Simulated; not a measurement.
CH3ClSi, SMILES C[Si]Cl: the interaction energy of a dimer with the counterpoise correction, run with an electronic-structure code through its Python package.

Script `ch3clsi_dimer.py`:
```python
# -*- coding: utf-8 -*-
"""Interaction energy of two CH3ClSi molecules, with the counterpoise correction."""

import dft as az

BASIS = "cc-pVDZ"
FUNCTIONAL = "r2scan"

FIRST = [
    ("C", (-0.4053, 0.3527, -0.1702)),
    ("Si", (0.2712, -0.6247, 1.1695)),
    ("Cl", (1.8945, -1.6006, 0.4397)),
    ("H", (0.3348, 1.1508, -0.5547)),
    ("H", (-1.3385, 0.9296, 0.1479)),
    ("H", (-0.7566, -0.2076, -1.0322)),
]
SECOND = [
    ("C", (-0.9248, -1.7109, -4.1662)),
    ("Si", (0.0731, -0.4097, -3.4459)),
    ("Cl", (0.8985, 0.6321, -4.98)),
    ("H", (-1.7897, -1.301, -4.8115)),
    ("H", (-1.4204, -2.3627, -3.3697)),
    ("H", (-0.3876, -2.4397, -4.7667)),
]

def energy(atoms, ghosts=()):
    molecule = az.Crystal.molecule()
    for symbol, xyz in atoms:
        molecule = molecule.atom(symbol, xyz)
    calc = (
        molecule.calculation()
        .basis(gaussian=BASIS)
        .functional(FUNCTIONAL)
    )
    deck = calc.input()
    if ghosts:
        deck = deck.set(az.key.basis.gaussian.ghost_atoms, [{"symbol": s, "position_ang": list(xyz)} for s, xyz in ghosts])
    return az.Session.from_dict(deck).plan().execute().report["free_energy_ev"]

# ghost atoms carry the functions of the partner
both = energy(FIRST + SECOND)
alone = energy(FIRST) + energy(SECOND)
ghosted = energy(FIRST, SECOND) + energy(SECOND, FIRST)
print(f"dimer {both:.6f} eV")
print(f"interaction, uncorrected   {96.485332 * (both - alone):8.3f} kJ/mol")
print(f"interaction, counterpoise  {96.485332 * (both - ghosted):8.3f} kJ/mol")
print(f"basis-set superposition    {96.485332 * (alone - ghosted):8.3f} kJ/mol")
```

How large is the interaction at this pose, and how much of it is basis-set superposition?

Uncorrected it is 16.033 kJ/mol, with the counterpoise correction 18.490 kJ/mol; the difference, 2.457 kJ/mol, is the superposition error. In this basis both values are repulsive.

The output:

`python ch3clsi_dimer.py` gives:
```text
dimer -42967.474834 eV
interaction, uncorrected     16.033 kJ/mol
interaction, counterpoise    18.490 kJ/mol
basis-set superposition       2.457 kJ/mol
```

Total energies depend on the basis set; only differences at equal settings carry meaning. The dimer is a generated trial pose of unrelaxed monomers, not a minimum, so the figure is no binding energy, and the basis set is small. This level lacks the dispersion part of the attraction (electrostatics and induction are there), which can decide the sign where the interaction is weak. Hardware and time: 40 s on 1 thread of Arm Neoverse V1, on a shared host, peak memory 0.28 GiB.
